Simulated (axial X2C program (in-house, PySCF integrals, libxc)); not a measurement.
# A two-component session on RuCl: EOM-EA-CCSD levels

Wanted for RuCl: EOM-EA-CCSD levels, at the two-component level.

Computed with an in-house X2C program for linear molecules on PySCF integrals. Level: two-component X2C with atomic mean-field terms, Ru dyall-acv3z, Cl dyall-av3z.

All values are calculated.

### 1 Input

File task.json:

```json
{
 "zs": [
  44,
  17
 ],
 "q": 0,
 "bas": [
  "dyall-acv3z",
  "dyall-av3z"
 ],
 "r0": 2.24,
 "eom": "ea",
 "thr": -2.0,
 "nmax": 92,
 "grid": [
  1,
  0.96,
  1.045,
  0.92,
  1.09,
  1.15
 ]
}
```

Keys: zs atomic numbers; q charge; bas basis sets; r0 starting distance in Å; eom kind of EOM run; thr threshold in hartree for freezing inner shells (an s shell follows its p shell); nmax most natural virtual spinors; grid distances as factors.

Launch:

```console
$ python soeom.py task.json out
```

Nuclei are Gaussian, cores are contracted, and the Gaunt term is on.

### 2 EOM-EA-CCSD at 2.238 Å

Reference: the closed shell RuCl⁺; 14 electrons correlated, 92 virtual spinors; roots sought by Ω: 1/2: 5, 3/2: 4, 5/2: 2, 7/2: 1.

Output:

```text
two-component X2C + atomic mean field  HF
basis functions 221  fitting functions 1041  grid points 5080
iter        total energy     max residual
   1      -4986.713368637     3.37e-01
   2      -4986.754980758     1.31e-02
   3      -4986.760791368     8.83e-03
   4      -4986.764530056     4.23e-03
   5      -4986.766120141     3.72e-03
   6      -4986.767310503     3.22e-03
   7      -4986.768740885     2.45e-03
   8      -4986.770455371     1.09e-03
   9      -4986.770771628     3.67e-04
  10      -4986.770790443     1.89e-04
  11      -4986.770793157     1.38e-04
  12      -4986.770795153     1.12e-04
  13      -4986.770797974     6.35e-05
  14      -4986.770799531     1.75e-05
  15      -4986.770799681     5.45e-06
  16      -4986.770799690     1.94e-06
  17      -4986.770799691     7.72e-07
converged
one-electron -7212.46333501  Coulomb 2211.01122470  exact exchange -159.86996785  xc functional 0.00000000  nuclear repulsion 176.86530553  atomic mean-field constant -2.31402706
correlated 14  virtual 308  natural virtual 92  E(MP2) -0.393313532  MP2 remainder -0.076081992
iter   CCSD correlation   residual
   1     -0.326043393   1.84e-01
   2     -0.335843393   1.27e-01
   3     -0.346463807   8.07e-02
   4     -0.350069018   5.32e-02
   5     -0.352347497   3.84e-02
   6     -0.354223801   2.94e-02
   7     -0.355796280   2.22e-02
   8     -0.356848841   1.53e-02
   9     -0.357272704   1.12e-02
  10     -0.357735969   8.75e-03
  11     -0.357832238   6.78e-03
  12     -0.358035725   5.39e-03
  13     -0.358154860   4.06e-03
  14     -0.358201956   3.04e-03
  15     -0.358269340   2.18e-03
  16     -0.358294161   1.56e-03
  17     -0.358300256   1.19e-03
  18     -0.358301457   9.75e-04
  19     -0.358277100   7.99e-04
  20     -0.358267095   6.25e-04
  21     -0.358247417   5.01e-04
  22     -0.358225518   3.93e-04
  23     -0.358214161   3.06e-04
  24     -0.358201178   2.48e-04
  25     -0.358193769   1.98e-04
  26     -0.358187373   1.63e-04
  27     -0.358180709   1.32e-04
  28     -0.358178973   1.04e-04
  29     -0.358176119   8.74e-05
  30     -0.358174485   7.22e-05
  31     -0.358173951   6.08e-05
  32     -0.358173296   5.07e-05
  33     -0.358173305   4.02e-05
  34     -0.358173463   3.17e-05
  35     -0.358173616   2.57e-05
  36     -0.358174132   2.10e-05
  37     -0.358174274   1.74e-05
  38     -0.358174470   1.36e-05
  39     -0.358174639   1.09e-05
  40     -0.358174718   8.83e-06
  41     -0.358174830   7.16e-06
  42     -0.358174921   5.89e-06
  43     -0.358174997   5.08e-06
  44     -0.358175120   4.38e-06
  45     -0.358175152   3.75e-06
  46     -0.358175224   3.14e-06
  47     -0.358175268   2.54e-06
  48     -0.358175297   2.12e-06
  49     -0.358175339   1.83e-06
  50     -0.358175382   1.54e-06
  51     -0.358175416   1.27e-06
  52     -0.358175447   1.04e-06
  53     -0.358175449   8.66e-07
(T) -0.026591919  T1 0.0840  D1 0.1543  max T2 0.151
EOM-EA-CCSD roots
2*Omega      energy/Eh   energy/eV  one-particle weight
    1      -0.30005055     -8.1648      0.908
    1      -0.25465901     -6.9296      0.871
    1      -0.21391315     -5.8209      0.020
    1      -0.19358830     -5.2678      0.009
    1      -0.17973053     -4.8907      0.017
    3      -0.29332258     -7.9817      0.902
    3      -0.20771076     -5.6521      0.002
    3      -0.18314574     -4.9836      0.001
    3      -0.16241772     -4.4196      0.009
    5      -0.18466733     -5.0251      0.000
    5      -0.16994499     -4.6244      0.000
    7      -0.17847617     -4.8566      0.000
```

T1 in the output is the amplitude norm over the root of the electron number; divide by √2 for the Lee–Taylor value.

```
  Ω  binding energy (eV)  above lowest (cm⁻¹)                           spinor  weight
1/2                8.165                    0  38% Ru dσ, 28% Ru dπ, 20% Ru sσ    0.91
3/2                7.982                 1480             57% Ru dδ, 37% Ru dπ    0.90
1/2                6.930                 9960   44% Ru sσ, 32% Ru pσ, 9% Ru dσ    0.87
```

Wall time 35 s (1 thread of Arm Neoverse V2, shared host); peak memory 0.93 GiB.

### 3 EOM-EA-CCSD at 2.148 Å

```
  Ω  binding energy (eV)  above lowest (cm⁻¹)                           spinor  weight
1/2                8.033                    0  36% Ru dσ, 26% Ru dπ, 23% Ru sσ    0.91
3/2                7.831                 1630             54% Ru dδ, 38% Ru dπ    0.90
1/2                6.711                10660  40% Ru sσ, 33% Ru pσ, 10% Ru dσ    0.87
```

Wall time 34 s (1 thread of Arm Neoverse V2, shared host); peak memory 0.95 GiB.

### 4 EOM-EA-CCSD at 2.339 Å

```
  Ω  binding energy (eV)  above lowest (cm⁻¹)                           spinor  weight
1/2                8.315                    0  40% Ru dσ, 30% Ru dπ, 18% Ru sσ    0.90
3/2                8.149                 1340             59% Ru dδ, 36% Ru dπ    0.90
1/2                7.155                 9350   47% Ru sσ, 29% Ru pσ, 9% Cl pσ    0.87
```

Run time: 37 s. Hardware: 1 thread of Arm Neoverse V2, shared host; peak memory 0.97 GiB.

### 5 EOM-EA-CCSD at 2.059 Å

```
  Ω  binding energy (eV)  above lowest (cm⁻¹)                           spinor  weight
1/2                7.907                    0  33% Ru dσ, 25% Ru sσ, 24% Ru dπ    0.92
3/2                7.684                 1800             50% Ru dδ, 40% Ru dπ    0.90
1/2                6.476                11540  37% Ru sσ, 35% Ru pσ, 11% Ru dσ    0.88
```

Run time: 32 s. Hardware: 1 thread of Arm Neoverse V2, shared host; peak memory 0.97 GiB.

### 6 EOM-EA-CCSD at 2.439 Å

```
  Ω  binding energy (eV)  above lowest (cm⁻¹)                           spinor  weight
1/2                8.462                    0  42% Ru dσ, 32% Ru dπ, 16% Ru sσ    0.90
3/2                8.307                 1260             61% Ru dδ, 35% Ru dπ    0.90
1/2                7.359                 8900   51% Ru sσ, 27% Ru pσ, 9% Cl pσ    0.87
```

Wall time 38 s (1 thread of Arm Neoverse V2, shared host); peak memory 0.99 GiB.

### 7 EOM-EA-CCSD at 2.574 Å

```
  Ω  binding energy (eV)  above lowest (cm⁻¹)                           spinor  weight
1/2                8.647                    0  44% Ru dσ, 35% Ru dπ, 13% Ru sσ    0.89
3/2                8.494                 1230             63% Ru dδ, 34% Ru dπ    0.90
1/2                7.594                 8490  56% Ru sσ, 24% Ru pσ, 10% Cl pσ    0.87
```

Run time: 35 s. Hardware: 1 thread of Arm Neoverse V2, shared host; peak memory 0.99 GiB.

### 8 Curves of the states

Energies in eV from the lowest point of the lowest state; states are followed by energy order within each Ω.

```
R (Å)  (1)Ω=1/2  (1)Ω=3/2  (2)Ω=1/2
2.059    0.3370    0.5604    1.7678
2.148    0.0889    0.2908    1.4108
2.238    0.0000    0.1831    1.2352
2.339    0.0320    0.1983    1.1914
2.439    0.1561    0.3120    1.2593
2.574    0.4092    0.5621    1.4617
```

Constants where the minimum is well bracketed (masses 101.904 and 34.969 u):

```
   state  Te (cm⁻¹)  Re (Å)  ωe (cm⁻¹)
(1)Ω=1/2          0   2.260        362
(1)Ω=3/2       1430   2.274        360
(2)Ω=1/2       9620   2.322        349
```

### 9 What came out

```
                     quantity                            value
       lowest root at 2.238 Å                Ω = 1/2, 8.165 eV
next root led by one particle  Ω = 3/2, about 1480 cm⁻¹ higher
          T1 of the reference                            0.059
      lowest state, Re and ωe                2.260 Å, 362 cm⁻¹
```

What this shows: The added electron is bound by 8.16 eV in a spinor of 38% Ru dσ, 28% Ru dπ, 20% Ru sσ. Errors of 0.1 to 0.3 eV are usual at this size, and roots led by higher excitations are left out, so the list is incomplete, and low states of that kind can be missing. T1 or the largest double amplitude of the reference is raised, which lowers the reliability. The bond is 0.095 Å longer than in the closed-shell reference at CCSD (2.165 Å).
